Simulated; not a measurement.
**MP2/6-31G(d) (spherical functions) run of CH8OSi2 (SMILES C[SiH2][SiH2]O)**

Aim: the vertical ionisation energy of CH8OSi2 at MP2/6-31G* (spherical functions), from 2 runs. 

The results are computed with an electronic-structure code.

88 further runs of the same task are left out: 88 set aside as unsound or not needed. Runs told in other sessions of the task aren't counted.

### 1 The structure to begin with

CH8OSi2 has 12 atoms, charge 0, and is taken as a singlet. SMILES: `C[SiH2][SiH2]O`. The coordinates come from a PBE0-D4/def2-TZVP relaxation. This is one conformer, not always the lowest.

Bond lengths: C1–Si2 1.878 Å, Si2–Si3 2.348 Å, Si3–O4 1.656 Å, C1–H5 1.092 Å, C1–H6 1.092 Å, C1–H7 1.092 Å, Si2–H8 1.491 Å, Si2–H9 1.494 Å, Si3–H10 1.495 Å, Si3–H11 1.486 Å, O4–H12 0.958 Å. Some angles: C1–Si2–Si3 111.4°, Si2–Si3–O4 112.9°, C1–Si2–H8 110.3°, C1–Si2–H9 109.9°, Si3–Si2–H8 109.8°, Si3–Si2–H9 108.3°, Si2–C1–H5 110.9°, Si2–C1–H6 110.7°, Si2–C1–H7 110.8°, Si2–Si3–H10 108.5°.

### 2 The energy at MP2/6-31G(d) (spherical functions)

File in.yaml:

```yaml
crystal:
  periodic: [false, false, false]
  atoms:
    - {symbol: C, position_ang: [-1.363900, 1.513800, -0.148900]}
    - {symbol: Si, position_ang: [-0.392800, 0.194400, 0.769900]}
    - {symbol: Si, position_ang: [0.929600, -1.075200, -0.697500]}
    - {symbol: O, position_ang: [1.869100, -2.191700, 0.084900]}
    - {symbol: H, position_ang: [-0.692800, 2.186400, -0.687200]}
    - {symbol: H, position_ang: [-1.958800, 2.110300, 0.546100]}
    - {symbol: H, position_ang: [-2.043300, 1.060200, -0.874000]}
    - {symbol: H, position_ang: [-1.318500, -0.701500, 1.520400]}
    - {symbol: H, position_ang: [0.506600, 0.832900, 1.777800]}
    - {symbol: H, position_ang: [1.768000, -0.141100, -1.510100]}
    - {symbol: H, position_ang: [0.088400, -1.859400, -1.638400]}
    - {symbol: H, position_ang: [2.426500, -1.874200, 0.796300]}
basis:
  gaussian:
    orbitals: 6-31G_st_-spherical.json
correlation:
  method: mp2
  frozen_orbitals: {C: 1, H: 0, O: 1, Si: 5}
accuracy: high
```

The basis set 6-31G* is read from a file made from the Basis Set Exchange's data (not shown).

Run with:

```sh
$ dft run in.yaml --threads 1 --pin off --max-ram 2610MiB --events-out events.jsonl --progress --plain --runs-dir runs
```

Output:

```text
Warning: RAYON_NUM_THREADS=1 ignored (pool sized by the plan → 1); use --threads N
Functional definition: HF
  name "HF"
  exchange = exact_x
  correlation = 0
1893 factors; integrals over basis functions are off by at most 5.9e-9 eV
mean field evaluation 1: about -18915.4985 eV, gradient 3.6e1 eV
mean field evaluation 2: about -18915.6074 eV, gradient 3.6e1 eV
mean field evaluation 4: about -18918.6405 eV, gradient 3.4e0 eV
mean field evaluation 8: about -18918.6862 eV, gradient 1.7e-1 eV
mean field -18918.68638609 eV, -695.2489011427 hartree, gradient 6.9e-8 eV, S^2 0.000000; 0 other end points of the search recorded, 0 dependent functions left out
12 core orbitals not correlated: weight in the atoms' cores, before any rotation towards them, 1.000 or more for the frozen orbitals, at most 0.000 for the correlated occupied ones
reference -18918.68638609 eV, -695.2489011427 hartree; 13, 13 occupied and 55, 55 virtual orbitals, 1893 factors
second order -12.70257971 eV of doubles, -0.00000000 eV of singles
Total energy: -18931.38896580 eV, -695.7157123368 hartree
```

It took 2 s on 1 thread of Intel Xeon 6975P-C (Granite Rapids), shared host; peak memory 0.23 GiB.

### 3 The doublet cation

File in.yaml:

```yaml
crystal:
  periodic: [false, false, false]
  atoms:
    - symbol: C
      position_ang: [-1.363900, 1.513800, -0.148900]
    - symbol: Si
      position_ang: [-0.392800, 0.194400, 0.769900]
    - symbol: Si
      position_ang: [0.929600, -1.075200, -0.697500]
    - symbol: O
      position_ang: [1.869100, -2.191700, 0.084900]
    - symbol: H
      position_ang: [-0.692800, 2.186400, -0.687200]
    - symbol: H
      position_ang: [-1.958800, 2.110300, 0.546100]
    - symbol: H
      position_ang: [-2.043300, 1.060200, -0.874000]
    - symbol: H
      position_ang: [-1.318500, -0.701500, 1.520400]
    - symbol: H
      position_ang: [0.506600, 0.832900, 1.777800]
    - symbol: H
      position_ang: [1.768000, -0.141100, -1.510100]
    - symbol: H
      position_ang: [0.088400, -1.859400, -1.638400]
    - symbol: H
      position_ang: [2.426500, -1.874200, 0.796300]
basis:
  gaussian: {orbitals: 6-31G_st_-spherical.json}
total_charge: 1
magnetization: {spin_polarized: true, initial_magnetization: 1}
correlation: {method: mp2, frozen_orbitals: {C: 1, H: 0, O: 1, Si: 5}}
accuracy: high
```

The basis set 6-31G* is read from a file made from the Basis Set Exchange's data (not shown).

Run with:

```sh
$ dft run in.yaml --threads 1 --pin off --max-ram 2610MiB --events-out events.jsonl --progress --plain --runs-dir runs
```

Output:

```text
Warning: RAYON_NUM_THREADS=1 ignored (pool sized by the plan → 1); use --threads N
[... 4 set-up lines as earlier in the session ...]
1891 factors; integrals over basis functions are off by at most 5.9e-9 eV
mean field evaluation 1: about -18903.3767 eV, gradient 3.6e1 eV
mean field evaluation 2: about -18903.4838 eV, gradient 3.6e1 eV
mean field evaluation 4: about -18909.2787 eV, gradient 3.4e0 eV
mean field evaluation 8: about -18909.4166 eV, gradient 2.1e-1 eV
mean field evaluation 16: about -18909.4191 eV, gradient 2.5e-7 eV
mean field -18909.41912625 eV, -694.9083356251 hartree, gradient 2.4e-8 eV, S^2 0.761605; 1 other end points of the search recorded, 0 dependent functions left out
12 core orbitals not correlated: weight in the atoms' cores, before any rotation towards them, 1.000 or more for the frozen orbitals, at most 0.000 for the correlated occupied ones
reference -18909.41912625 eV, -694.9083356251 hartree; 13, 12 occupied and 55, 56 virtual orbitals, 1891 factors
second order -12.56051421 eV of doubles, -0.00000000 eV of singles
Total energy: -18921.97964046 eV, -695.3699260086 hartree
```

Wall time 2.9 s (1 thread of Intel Xeon 6975P-C (Granite Rapids), shared host); peak memory 0.28 GiB.

### 4 What came out

Level: MP2/6-31G* (spherical functions), 12 core orbitals frozen.

| quantity | value |
| --- | --- |
| singlet CH8OSi2: total energy | -695.71571 Eh |
| singlet CH8OSi2: correlation energy (12 core orbitals frozen) | -466.8 mEh |
| doublet cation: total energy | -695.36993 Eh |
| doublet cation: correlation energy (12 core orbitals frozen) | -461.6 mEh |
| doublet cation: ⟨S²⟩ of the reference determinant | 0.762 |
| vertical ionisation energy (to the doublet cation) | 9.409 eV |

What this shows: The vertical ionisation energy comes to 9.41 eV (908 kJ/mol).
